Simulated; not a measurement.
# HfTi: from a guess to a relaxed structure

Where does this trial cell of HfTi go when cell and atoms are let free?

Program: an electronic-structure code. Level of theory: DFT PBE, scalar-relativistic, plane waves, PAW. These are calculated values, not measurements.

**1. Starting point**

Symmetry: P6/mmm, No. 191, hexagonal system. Conventional cell: a = 2.896 Å, b = 2.896 Å, c = 4.961 Å, α = 90.00°, β = 90.00°, γ = 120.00°. Hf (site symmetry 6/mmm) is surrounded by 2 Ti at 2.48 Å. Ti (site symmetry 6/mmm) has 2 Hf at 2.48 Å as nearest neighbours.

Structure file:

```cif
data_structure
_symmetry_space_group_name_H-M 'P6/mmm'
_symmetry_Int_Tables_number 191
_cell_length_a 2.8956
_cell_length_b 2.8956
_cell_length_c 4.9609
_cell_angle_alpha 90.000
_cell_angle_beta 90.000
_cell_angle_gamma 120.000
_cell_volume 36.02
loop_
_atom_site_label
_atom_site_type_symbol
_atom_site_symmetry_multiplicity
_atom_site_Wyckoff_symbol
_atom_site_fract_x
_atom_site_fract_y
_atom_site_fract_z
_atom_site_occupancy
Hf1 Hf 1 a 0.00000 0.00000 0.00000 1
Ti1 Ti 1 b 0.00000 0.00000 0.50000 1
```

Recipe of the guess: random cell by space group and Wyckoff sites (P6/mmm, No. 191). Its size is a rough estimate.

**2. Probe: one point on a coarse mesh**

File input.yaml:

```yaml
crystal:
  lattice:
    - [2.89563889, 0.0, 0.0]
    - [-1.44781945, 2.50769684, 0.0]
    - [0.0, 0.0, 4.96087253]
  atoms:
    - { symbol: Hf, position: [0.0, 0.0, 0.0] }
    - { symbol: Ti, position: [0.0, 0.0, 0.5] }
basis:
  ecutwfc: 420
kpoints:
  mp_grid: { grid: [6, 6, 4] }
hamiltonian:
  xc: pbe
scf:
  occupations: { method: gaussian, width: 0.1 }
  lower_state_search: "off"
output:
  forces: true
  stress: true
  eigenvalues: true
```

The run is started by

```console
$ dft run input.yaml --threads 1 --pin off --max-ram 2560MiB --backend cpu --events-out ev --progress --plain --runs-dir out
```

Output, cut to the lines that bear on the results:

```text
Warning: RAYON_NUM_THREADS=1 ignored (pool sized by the plan → 1); use --threads N
[...]
Pseudopotentials: kind: paw
Pseudopotential: Hf, paw, valence charge 26, recommended cutoff 420 eV (normal), Hf.paw
Pseudopotential: Ti, paw, valence charge 12, recommended cutoff 420 eV (normal), Ti.paw
Functional definition: PBE
[...]
Crystal: 2 atoms, lattice volume = 36.023 Å³
Basis set: ecut = 420 eV, 713 PW (Γ), exchange–correlation on 40×40×72 points (8 copies of the dense FFT grid, shifted against one another)
Bands: 23, of which v1, the nominal top of the filled ones, is band 19 counted from 1 (18 counted from 0)
Symmetry: 24 space group operations
Space group: P6/mmm (ITA 191), of the structure as read, at distance tolerance 3.3e-5 Å
k-points: 21 of 144
[...]
SCF iter   1: F=—  HF=-18219.549727 eV  |F-HF|=—  |Δ(HF+E_count)|=         —  Δρ=1.27e-2  dr2=1.86e-1  ethr=1.77e-3  ⟨swp⟩=4.0  Hψ=1690  notcnv=0
[...]
SCF iter   8: F=-18219.535370 eV  HF=-18219.535370 eV  |F-HF|=3.22e-9  |Δ(HF+E_count)|=   2.13e-8  Δρ=4.55e-6  dr2=7.83e-9  ethr=2.63e-10  ⟨swp⟩=5.4  Hψ=1928  notcnv=0
[...]
SCF converged after 8 iterations
Free energy (F): -18219.535370 eV
[...]
E sigma→0 (E₀):  -18219.525503 eV
Entropy (-TS):   -0.019735 eV (-9.867 meV/atom)
Fermi energy:    18.577114 eV
[...]
--- Forces (eV/Å), atoms counted from 1 ---
  atom   1  Hf     0.00000000     0.00000000     0.00000000
  atom   2  Ti    -0.00000000    -0.00000000     0.00000000
[...]
--- Stress (GPa, compression-positive) ---
       12.480341       0.000000      -0.000000
        0.000000      12.480341       0.000000
       -0.000000       0.000000      28.718210
  P = ⅓ Tr σ = 17.8930 GPa (178.930 kbar)
--- Band table (eV; the first three rows and the last of 21) ---
  k-point 0: bands = ["-42.6189", "-37.7753", "-14.5342", "-13.7638", "-13.7638", "-11.1646", "-10.6363", "-10.6363", "7.4383", "7.4396", "7.4885", "7.4885", "7.5147", "7.5147", "7.6260", "11.9496", "16.2821", "17.0865", "19.4649", "19.6680", "19.6680", "20.4963", "20.4963"]
[...]
```

Run time: 1.1 s. Hardware: 1 thread of Arm Neoverse V2, shared host; peak memory 0.3 GiB.

The probe gives pressure 17.9 GPa, largest force 0.00 eV/Å, gap on this mesh none (metal). A cheap, loose relaxation comes first.

**3. A loose first relaxation**

input.yaml, as its differences from that of step 2:

```diff
@@ -21 +21,6 @@
   eigenvalues: true
+relax:
+  adjacent_minimum: "off"
+  f_tol: 0.04
+  max_steps: 70
+  cell: { stress_tol: 0.4 }
```

The run is started by

```console
$ dft run input.yaml --threads 1 --pin off --max-ram 2560MiB --backend cpu --events-out ev --progress --plain --runs-dir out
```

Output:

```text
Warning: RAYON_NUM_THREADS=1 ignored (pool sized by the plan → 1); use --threads N
Engine: dft, aarch64-unknown-linux-gnu
[... 4 set-up lines as earlier in the session ...]
  parameter kappa = 0.804
  parameter beta = 0.06672455060314922
  exchange = pbe_x(kappa = kappa, mu = beta*pi^2/3)
  correlation = pbe_c(beta = beta)
Crystal: 2 atoms, lattice volume = 36.023 Å³
Basis set: ecut = 420 eV, 713 PW (Γ), exchange–correlation on 40×40×72 points (8 copies of the dense FFT grid, shifted against one another)
Bands: 23, of which v1, the nominal top of the filled ones, is band 19 counted from 1 (18 counted from 0)
[... 2 set-up lines as earlier in the session ...]
k-points: 21 of 144
Non-local potential: Hf, projectors of the file, l = 0: 3, l = 1: 2, l = 2: 2, l = 3: 3
Non-local potential: Ti, projectors of the file, l = 0: 3, l = 1: 2, l = 2: 3, l = 3: 1
PAW form: soft (Blöchl's): semilocal exchange-correlation on the pseudo side does not see the compensation charge
PAW one-centre angular grid: Hf, 590 points (default); XC on 64 Gauss nodes
PAW one-centre angular grid: Ti, 590 points (default); XC on 64 Gauss nodes
Initial density: superposition of atomic densities (neutral atoms: chi_scale 0, normalization atom), corrected by the library's trained network
Initial wavefunctions: pseudopotential atomic-orbital guess
Functional: x = pbe(κ = 0.804, μ = 0.2195149727645171), c = pbe(β = 0.06672455060314922)
SCF iter   1: F=—  HF=-18219.549727 eV  |F-HF|=—  |Δ(HF+E_count)|=         —  Δρ=1.27e-2  dr2=1.86e-1  ethr=1.77e-3  ⟨swp⟩=4.0  Hψ=1690  notcnv=0
preconditioner: auto → Kerker (q_TF=auto, 2.753 Å⁻¹)  [metal: Δε(μ)=0.019 eV  Ē_g=17.760 eV  σ=0.100 eV  W_gap=0.11  n_scr=10 (ndim 8)  ℏωp=36.1 eV  f_vac=0.000  D(μ)=3.91/eV (n_scr^D=42)]
SCF iter   2: F=—  HF=-18219.537701 eV  |F-HF|=—  |Δ(HF+E_count)|=   1.20e-2  Δρ=5.03e-3  dr2=2.88e-2  ethr=4.90e-4  ⟨swp⟩=1.8  Hψ=679  notcnv=0
SCF iter   3: F=—  HF=-18219.535447 eV  |F-HF|=—  |Δ(HF+E_count)|=   2.25e-3  Δρ=1.09e-3  dr2=3.31e-4  ethr=7.58e-5  ⟨swp⟩=1.6  Hψ=494  notcnv=0  defer=2
SCF iter   4: F=—  HF=-18219.535411 eV  |F-HF|=—  |Δ(HF+E_count)|=   3.62e-5  Δρ=6.29e-4  dr2=8.30e-5  ethr=8.71e-7  ⟨swp⟩=2.0  Hψ=873  notcnv=0  defer=2
SCF iter   5: F=—  HF=-18219.535370 eV  |F-HF|=—  |Δ(HF+E_count)|=   4.03e-5  Δρ=2.51e-4  dr2=1.71e-5  ethr=2.18e-7  ⟨swp⟩=2.0  Hψ=639  notcnv=0  defer=2
SCF iter   6: F=—  HF=-18219.535370 eV  |F-HF|=—  |Δ(HF+E_count)|=   1.36e-7  Δρ=6.60e-5  dr2=1.16e-6  ethr=4.51e-8  ⟨swp⟩=1.1  Hψ=519  notcnv=0  defer=2
SCF iter   7: F=—  HF=-18219.535370 eV  |F-HF|=—  |Δ(HF+E_count)|=   4.65e-8  Δρ=1.85e-5  dr2=1.09e-7  ethr=3.05e-9  ⟨swp⟩=2.0  Hψ=519  notcnv=0  defer=2
SCF iter   8: F=-18219.535370 eV  HF=-18219.535370 eV  |F-HF|=3.23e-9  |Δ(HF+E_count)|=   2.13e-8  Δρ=4.55e-6  dr2=7.84e-9  ethr=2.63e-10  ⟨swp⟩=5.4  Hψ=1934  notcnv=0
SCF 1 converged in 8 iterations: F = -18219.535370 eV  dr2 = 7.84e-9
relax step   1: F+E_penalty+E_count = -18219.53537040 eV  Δ(F+E_penalty+E_count) = +0.000e0 eV  max|allowed force component| = 1.281e-29 eV/Å  Δτ_max = 0.0000 Å  P = +17.893 GPa  Ω = 36.023 Å³  (8 SCF iters, dr2 threshold 1.00e-7 eV, accepted)
Crystal: 2 atoms, lattice volume = 40.790 Å³
Basis set: ecut = 420 eV, 749 PW (Γ), exchange–correlation on 40×40×72 points (8 copies of the dense FFT grid, shifted against one another)
Initial density: handed on by an earlier stage of this run
Initial wavefunctions: those handed on with the density
iter 1 solved again at ethr=3.38e-4 eV; its pass at ethr=3.10e-3 eV (dr2=1.29e-1 eV) is discarded
SCF iter   1: F=—  HF=-18219.851557 eV  |F-HF|=—  |Δ(HF+E_count)|=         —  Δρ=1.06e-2  dr2=1.31e-1  ethr=3.38e-4  ⟨swp⟩=2.0  Hψ=2756  notcnv=0
preconditioner: auto → none  [insulator: Δε(μ)=0.132 eV  Ē_g=17.803 eV  σ=0.100 eV  W_gap=0.65  n_scr=10 (ndim 8)  ℏωp=33.9 eV  f_vac=0.000  D(μ)=2.48/eV (n_scr^D=22)  ε∞_Penn≈4.6]
SCF iter   2: F=—  HF=-18219.841265 eV  |F-HF|=—  |Δ(HF+E_count)|=   1.03e-2  Δρ=2.85e-3  dr2=5.28e-3  ethr=3.38e-4  ⟨swp⟩=2.0  Hψ=593  notcnv=0
SCF iter   3: F=—  HF=-18219.839873 eV  |F-HF|=—  |Δ(HF+E_count)|=   1.39e-3  Δρ=1.71e-3  dr2=1.99e-3  ethr=1.39e-5  ⟨swp⟩=2.0  Hψ=802  notcnv=0
SCF iter   4: F=—  HF=-18219.839825 eV  |F-HF|=—  |Δ(HF+E_count)|=   4.83e-5  Δρ=9.10e-4  dr2=7.49e-4  ethr=5.24e-6  ⟨swp⟩=1.3  Hψ=515  notcnv=0
SCF iter   5: F=—  HF=-18219.839819 eV  |F-HF|=—  |Δ(HF+E_count)|=   5.94e-6  Δρ=1.89e-4  dr2=9.10e-6  ethr=1.97e-6  ⟨swp⟩=2.0  Hψ=543  notcnv=0
SCF iter   6: F=—  HF=-18219.839816 eV  |F-HF|=—  |Δ(HF+E_count)|=   3.08e-6  Δρ=8.29e-5  dr2=1.07e-6  ethr=2.40e-8  ⟨swp⟩=2.0  Hψ=883  notcnv=0
SCF iter   7: F=—  HF=-18219.839816 eV  |F-HF|=—  |Δ(HF+E_count)|=   1.78e-7  Δρ=3.92e-5  dr2=7.20e-7  ethr=5.26e-10  ⟨swp⟩=6.4  Hψ=2473  notcnv=0
SCF iter   8: F=-18219.839816 eV  HF=-18219.839816 eV  |F-HF|=4.99e-8  |Δ(HF+E_count)|=   1.54e-7  Δρ=8.13e-6  dr2=4.63e-8  ethr=5.26e-10  ⟨swp⟩=3.8  Hψ=2112  notcnv=0
SCF 2 converged in 8 iterations: F = -18219.839816 eV  dr2 = 4.63e-8
relax step   2: F+E_penalty+E_count = -18219.83981556 eV  Δ(F+E_penalty+E_count) = -3.044e-1 eV  max|allowed force component| = 8.168e-30 eV/Å  Δτ_max = 0.0000 Å  P = +2.554 GPa  Ω = 40.790 Å³  energy of the carried Pulay correction = -1.276e-3 eV  (8 SCF iters, dr2 threshold 2.00e-7 eV, accepted)
Crystal: 2 atoms, lattice volume = 41.592 Å³
Basis set: ecut = 420 eV, 785 PW (Γ), exchange–correlation on 40×40×72 points (8 copies of the dense FFT grid, shifted against one another)
iter 1 solved again at ethr=6.67e-5 eV; its pass at ethr=3.10e-3 eV (dr2=2.54e-2 eV) is discarded
SCF iter   1: F=—  HF=-18219.882901 eV  |F-HF|=—  |Δ(HF+E_count)|=         —  Δρ=6.39e-3  dr2=2.61e-2  ethr=6.67e-5  ⟨swp⟩=2.0  Hψ=2788  notcnv=0
preconditioner: auto → Kerker (q_TF=auto, 2.688 Å⁻¹)  [metal: Δε(μ)=0.005 eV  Ē_g=17.778 eV  σ=0.100 eV  W_gap=0.03  n_scr=10 (ndim 8)  ℏωp=33.6 eV  f_vac=0.000  D(μ)=4.91/eV (n_scr^D=66)]
SCF iter   2: F=—  HF=-18219.879461 eV  |F-HF|=—  |Δ(HF+E_count)|=   3.44e-3  Δρ=3.13e-3  dr2=5.40e-3  ethr=6.67e-5  ⟨swp⟩=1.0  Hψ=484  notcnv=0
SCF iter   3: F=—  HF=-18219.878346 eV  |F-HF|=—  |Δ(HF+E_count)|=   1.11e-3  Δρ=6.12e-4  dr2=1.97e-4  ethr=1.42e-5  ⟨swp⟩=2.4  Hψ=725  notcnv=0
SCF iter   4: F=—  HF=-18219.878343 eV  |F-HF|=—  |Δ(HF+E_count)|=   3.02e-6  Δρ=3.28e-4  dr2=4.71e-5  ethr=5.19e-7  ⟨swp⟩=2.0  Hψ=876  notcnv=0
SCF iter   5: F=—  HF=-18219.878300 eV  |F-HF|=—  |Δ(HF+E_count)|=   4.27e-5  Δρ=1.03e-4  dr2=2.74e-6  ethr=1.24e-7  ⟨swp⟩=2.0  Hψ=867  notcnv=0
SCF iter   6: F=—  HF=-18219.878300 eV  |F-HF|=—  |Δ(HF+E_count)|=   1.91e-7  Δρ=2.51e-5  dr2=2.53e-7  ethr=7.21e-9  ⟨swp⟩=2.6  Hψ=861  notcnv=0
SCF iter   7: F=-18219.878300 eV  HF=-18219.878300 eV  |F-HF|=7.82e-9  |Δ(HF+E_count)|=   1.43e-8  Δρ=7.25e-6  dr2=2.04e-8  ethr=5.26e-10  ⟨swp⟩=5.1  Hψ=2105  notcnv=0
SCF 3 converged in 7 iterations: F = -18219.878300 eV  dr2 = 2.04e-8
relax step   3: F+E_penalty+E_count = -18219.87830003 eV  Δ(F+E_penalty+E_count) = -3.848e-2 eV  max|allowed force component| = 1.356e-31 eV/Å  Δτ_max = 0.0000 Å  P = +0.368 GPa  Ω = 41.592 Å³  energy of the carried Pulay correction = -1.532e-3 eV  (7 SCF iters, dr2 threshold 2.00e-7 eV, accepted)
[... 14 lines left out ...]
relax step   4: F+E_penalty+E_count = -18219.94341201 eV  Δ(F+E_penalty+E_count) = -6.511e-2 eV  max|allowed force component| = 6.574e-32 eV/Å  Δτ_max = 0.0000 Å  P = -0.616 GPa  Ω = 41.788 Å³  energy of the carried Pulay correction = -1.697e-3 eV  (8 SCF iters, dr2 threshold 2.00e-7 eV, accepted)
[... 12 lines left out ...]
relax step   5: F+E_penalty+E_count = -18219.99421258 eV  Δ(F+E_penalty+E_count) = -5.080e-2 eV  max|allowed force component| = 4.930e-32 eV/Å  Δτ_max = 0.0000 Å  P = -0.076 GPa  Ω = 41.634 Å³  energy of the carried Pulay correction = -1.832e-3 eV  (8 SCF iters, dr2 threshold 2.00e-7 eV, accepted)
[... 10 lines left out ...]
relax step   6: F+E_penalty+E_count = -18219.99492767 eV  Δ(F+E_penalty+E_count) = -7.151e-4 eV  max|allowed force component| = 4.930e-32 eV/Å  Δτ_max = 0.0000 Å  P = -0.141 GPa  Ω = 41.615 Å³  energy of the carried Pulay correction = -1.806e-3 eV  (6 SCF iters, dr2 threshold 2.00e-7 eV, accepted)
[... 11 lines left out ...]
relax step   7: F+E_penalty+E_count = -18220.00287154 eV  Δ(F+E_penalty+E_count) = -7.944e-3 eV  max|allowed force component| = 1.643e-32 eV/Å  Δτ_max = 0.0000 Å  P = +0.221 GPa  Ω = 41.615 Å³  stress off target by 9.05e-1 GPa  SCF on the basis re-selected at this cell (its energy is not comparable with the rows above)  (6 SCF iters)
[... 11 lines left out ...]
relax step   8: F+E_penalty+E_count = -18220.00353039 eV  Δ(F+E_penalty+E_count) = -6.588e-4 eV  max|allowed force component| = 8.217e-32 eV/Å  Δτ_max = 0.0000 Å  P = +0.062 GPa  Ω = 41.741 Å³  energy of the carried Pulay correction = -1.986e-5 eV  (6 SCF iters, dr2 threshold 2.00e-7 eV, accepted)
iter 1 solved again at ethr=3.95e-9 eV; its pass at ethr=3.10e-3 eV (dr2=1.50e-6 eV) is discarded
SCF iter   1: F=—  HF=-18220.003545 eV  |F-HF|=—  |Δ(HF+E_count)|=         —  Δρ=6.95e-5  dr2=5.94e-8  ethr=3.95e-9  ⟨swp⟩=3.8  Hψ=3363  notcnv=0
preconditioner: auto → Kerker (q_TF=auto, 2.686 Å⁻¹)  [metal: Δε(μ)=0.029 eV  Ē_g=17.739 eV  σ=0.100 eV  W_gap=0.16  n_scr=10 (ndim 8)  ℏωp=33.5 eV  f_vac=0.000  D(μ)=3.22/eV (n_scr^D=36)]
SCF iter   2: F=—  HF=-18220.003551 eV  |F-HF|=—  |Δ(HF+E_count)|=   6.37e-6  Δρ=3.54e-5  dr2=1.83e-8  ethr=1.56e-10  ⟨swp⟩=1.9  Hψ=649  notcnv=0
SCF iter   3: F=—  HF=-18220.003553 eV  |F-HF|=—  |Δ(HF+E_count)|=   1.50e-6  Δρ=1.34e-6  dr2=7.14e-10  ethr=4.81e-11  ⟨swp⟩=2.7  Hψ=875  notcnv=0
iter 4 did not close the SCF: its close was put off for the readings that it lacked (scf_convergence_deferred on its scf_iter line)
SCF iter   4: F=-18220.003553 eV  HF=-18220.003553 eV  |F-HF|=4.73e-10  |Δ(HF+E_count)|=   1.10e-9  Δρ=1.05e-6  dr2=3.22e-10  ethr=1.88e-12  ⟨swp⟩=2.6  Hψ=856  notcnv=0
iter 5 did not close the SCF: its close was put off for the readings that it lacked (scf_convergence_deferred on its scf_iter line)
SCF iter   5: F=-18220.003553 eV  HF=-18220.003553 eV  |F-HF|=1.46e-11  |Δ(HF+E_count)|=  5.35e-10  Δρ=3.33e-7  dr2=3.25e-11  ethr=1.00e-12  ⟨swp⟩=2.1  Hψ=646  notcnv=0
SCF iter   6: F=-18220.003553 eV  HF=-18220.003553 eV  |F-HF|=0.00e0  |Δ(HF+E_count)|=  2.55e-11  Δρ=1.03e-7  dr2=2.09e-12  ethr=1.00e-12  ⟨swp⟩=2.9  Hψ=1532  notcnv=0
SCF 9 converged in 6 iterations: F = -18220.003553 eV  dr2 = 2.09e-12
relax step   9: F+E_penalty+E_count = -18220.00355278 eV  Δ(F+E_penalty+E_count) = -2.239e-5 eV  max|allowed force component| = 1.315e-31 eV/Å  Δτ_max = 0.0000 Å  P = +0.061 GPa  Ω = 41.741 Å³  stress off target by 1.50e-1 GPa  SCF on the basis re-selected at this cell (its energy is not comparable with the rows above)  (6 SCF iters)
basis re-selected at this cell: Δ(F+E_penalty+E_count) = -2.239e-5 eV, ΔP = -0.001 GPa vs the last step (what re-selecting the basis moved, of the pressure what is left beyond the Pulay correction that the steps carried, after the strain that the cell walked since its last selection, with what the two solves' SCF thresholds leave and, on support functions, any second-order correction that the steps lacked; it is no measure of the basis error at this ecutwfc). This SCF's stress stands 1.50e-1 GPa from its target on what of the cell is left free (relax.cell.stress_tol is 4.00e-1 GPa) and its largest allowed force component is 1.31e-31 eV/Å (relax.f_tol is 4.00e-2 eV/Å): within both
SCF converged after 6 iterations
Free energy (F): -18220.003553 eV
Harris-Foulkes:  -18220.003553 eV  (|F-HF|=0.00e0)
Internal energy: -18219.987437 eV  (E = F + TS)
E sigma→0 (E₀):  -18219.995495 eV
Entropy (-TS):   -0.016116 eV (-8.058 meV/atom)
Fermi energy:    15.707412 eV
--- Per-component energies (eV) ---
  E_band       = -187.305308
  E_kinetic    = 699.119938
  E_local      = -7011.597188  (includes V_loc(G=0)·N_el)
  E_nonlocal   = -1234.901764
  E_hartree    = 3250.173606
  E_xc         = -397.831518
  E_vxc        = -388.443070  (∫ρ·V_xc dr)
  E_paw        = -7976.667860  (= ΣΔE_a)
  E_vpaw       = 1248.169444  (= ΣTr[D̂ρ^β])
  E_aug_tail   = 0.000108  (compensation charges beyond the density's cutoff)
  E_ewald      = -5548.282759
  E_smearing   = -0.016116  (= −TS)
  E_closure    = 0.000000  (closes the sum)
  Σ components = -18220.003553   (vs F -18220.003553, Δ=0.00e0)
--- Forces (eV/Å), atoms counted from 1 ---
  atom   1  Hf     0.00000000    -0.00000000     0.00000000
  atom   2  Ti    -0.00000000     0.00000000     0.00000000
  max |Σ_I F_I| component: 6.57e-32 eV/Å
--- Stress (GPa, compression-positive) ---
        0.015883      -0.000000       0.000000
       -0.000000       0.015883       0.000000
        0.000000       0.000000       0.150044
  P = ⅓ Tr σ = 0.0606 GPa (0.606 kbar)
--- Band table (eV; the first three rows and the last of 21) ---
  k-point 0: bands = ["-45.7037", "-40.9490", "-17.3045", "-16.8961", "-16.8961", "-14.4743", "-13.7096", "-13.7096", "4.3151", "4.3671", "4.3860", "4.3860", "4.4345", "4.4345", "4.4975", "9.3919", "12.7665", "14.5030", "15.2830", "16.8892", "16.8892", "17.9711", "17.9711"]
  k-point 1: bands = ["-45.7037", "-40.9492", "-17.2881", "-16.8960", "-16.8960", "-14.4984", "-13.7098", "-13.7098", "4.3151", "4.3660", "4.3860", "4.3860", "4.4343", "4.4343", "4.4975", "9.6945", "12.2124", "14.6077", "15.4736", "16.9134", "16.9134", "17.9387", "17.9387"]
  k-point 2: bands = ["-45.7036", "-40.9493", "-17.2714", "-16.8959", "-16.8959", "-14.5227", "-13.7099", "-13.7099", "4.3151", "4.3649", "4.3860", "4.3860", "4.4341", "4.4341", "4.4975", "10.1572", "11.5400", "14.8962", "15.4068", "16.9392", "16.9392", "17.9048", "17.9048"]
  k-point 20: bands = ["-45.5617", "-40.8562", "-17.2522", "-17.2522", "-17.1834", "-14.6709", "-14.6709", "-14.2776", "4.3531", "4.3846", "4.3846", "4.4040", "4.4040", "4.4207", "4.4544", "14.9574", "14.9574", "15.3127", "15.3127", "17.1375", "17.4238", "17.4238", "17.4552"]
--- Relaxed structure (7 steps of the walk, 7 accepted, 2 SCFs on fresh bases) ---
  F+E_penalty+E_count = -18220.00355278 eV   max|allowed force component| = 1.315e-31 eV/Å   (the final SCF, on the basis selected at the relaxed cell)
  cell:  # Å, volume = 41.7410 Å³
    - [2.8989038524326967, 2.89000614583974e-9, 8.555552340034543e-33]
    - [-1.4494519287191674, 2.5105243778902877, -6.032616468052302e-33]
    - [1.499507095312721e-32, -3.8572529782963875e-33, 5.7354167880140015]
  atoms:
    - { symbol: Hf, position: [-8.381949721543414e-34, 1.0000193965351703e-37, 3.6396003161625954e-36] }
    - { symbol: Ti, position: [8.381949721543417e-34, -1.000019396534272e-37, 0.4999999999999999] }
```

Wall time 11 s (1 thread of Arm Neoverse V2, shared host); peak memory 0.33 GiB.

Relaxation path:

| step | energy from step 1 (eV/cell) | largest force component (eV/Å) | pressure (GPa) | volume (Å³) |
| --- | --- | --- | --- | --- |
| 1 | 0.0000 | 0.0000 | 17.89 | 36.02 |
| 2 | -0.3044 | 0.0000 | 2.55 | 40.79 |
| 3 | -0.3429 | 0.0000 | 0.37 | 41.59 |
| 4 | -0.4080 | 0.0000 | -0.62 | 41.79 |
| 5 | -0.4588 | 0.0000 | -0.08 | 41.63 |
| 6 | -0.4596 | 0.0000 | -0.14 | 41.62 |
| 7 | -0.4675 | 0.0000 | 0.22 | 41.62 |
| 8 | -0.4682 | 0.0000 | 0.06 | 41.74 |
| 9 | -0.4682 | 0.0000 | 0.06 | 41.74 |

Step 1 is the start. Steps 7, 9 each repeat the geometry before them on a plane-wave basis chosen anew, so the energy can jump there without any move.

|  | before | after | change |
| --- | --- | --- | --- |
| a (Å) | 2.896 | 2.899 | +0.1 % |
| b (Å) | 2.896 | 2.899 | +0.1 % |
| c (Å) | 4.961 | 5.735 | +15.6 % |
| volume (Å³/atom) | 18.01 | 20.87 | +15.9 % |
| shortest distance (Å) | 2.480 | 2.868 | +15.6 % |
| space group (0.01 Å) | P6/mmm | P6/mmm | same |

Forces and stress were held to the start's 24 operations: a distortion of lower symmetry was not tested.

**4. Spin check on a coarse mesh**

File input.yaml:

```yaml
crystal:
  lattice:
    - [2.8989038524, 0.0, 0.0]
    - [-1.4494519262, 2.5105243793, 0.0]
    - [0.0, 0.0, 5.735416788]
  atoms:
    - { symbol: Hf, position: [0.0, 0.0, 0.0] }
    - { symbol: Ti, position: [0.0, 0.0, 0.5], spin: 1.0 }
basis:
  ecutwfc: 420
kpoints:
  mp_grid: { grid: [6, 6, 4] }
hamiltonian:
  xc: pbe
scf:
  occupations: { method: gaussian, width: 0.1 }
  lower_state_search: "off"
output:
  forces: true
  stress: true
  eigenvalues: true
  populations: true
magnetization:
  spin_polarized: true
```

The run is started by

```console
$ dft run input.yaml --threads 1 --pin off --max-ram 2560MiB --backend cpu --events-out ev --progress --plain --runs-dir out
```

Output, cut to the lines that bear on the results:

```text
[...]
SCF converged after 21 iterations
Magnetization: 0.1722 μB (19.0861 up, 18.9139 down)
Absolute magnetization: 0.1863 μB (∫|ρ↑−ρ↓|, with the PAW one-centre terms)
Spin contamination: 0.0157 ħ² per cell (⟨S²⟩ above its minimum at these occupations)
Per-site moments (μB) at R_I (Å): [(0.029932794522941612, 1.1829297125250002), (0.11271445280238976, 1.1829297125250002)]
Free energy (F): -18220.004454 eV
[...]
E sigma→0 (E₀):  -18219.998280 eV
Entropy (-TS):   -0.012349 eV (-6.174 meV/atom)
Fermi energy:    15.715991 eV
[...]
--- Forces (eV/Å), atoms counted from 1 ---
  atom   1  Hf     0.00000000     0.00000000     0.00000000
  atom   2  Ti     0.00000000     0.00000000     0.00000000
[...]
--- Stress (GPa, compression-positive) ---
        0.185826       0.000000      -0.000000
        0.000000       0.185826      -0.000000
       -0.000000      -0.000000       0.055175
  P = ⅓ Tr σ = 0.1423 GPa (1.423 kbar)
--- Band table (eV; the first three rows and the last of 42) ---
  k-point 0 ↑: bands = ["-45.7101", "-41.0058", "-17.3952", "-16.9353", "-16.9353", "-14.4946", "-13.7134", "-13.7134", "4.3146", "4.3621", "4.3858", "4.3858", "4.4312", "4.4312", "4.4970", "9.3781", "12.7407", "14.3908", "15.2652", "16.8530", "16.8530", "17.9657", "17.9657", "18.1673"]
[...]
--- Löwdin populations: 2 sites ---
  site symbol       q [e]    m [muB]
     0     Hf     26.1102     0.0404
     1     Ti     11.6974     0.1340
  spilling = 0.005061 (of n_electrons = 38.000000)
```

Run time: 5.2 s. Hardware: 1 thread of Arm Neoverse V2, shared host; peak memory 0.32 GiB.

Per atom:

```
atom  moment in the atom's sphere (μB)  Löwdin electrons
 Hf1                              0.03             26.11
 Ti2                              0.11             11.70
```

The Löwdin counts miss 0.19 of the 38 electrons, which the atomic orbitals do not span, so they are no charges.

The same cell is solved with trial moments on Ti. The largest site moment that stays is 0.11 μB and the cell's total 0.17 μB. The workflow keeps spin only above 0.25 μB on a site, so the next run goes without spin.

(Part 1 of 2 ends here.)
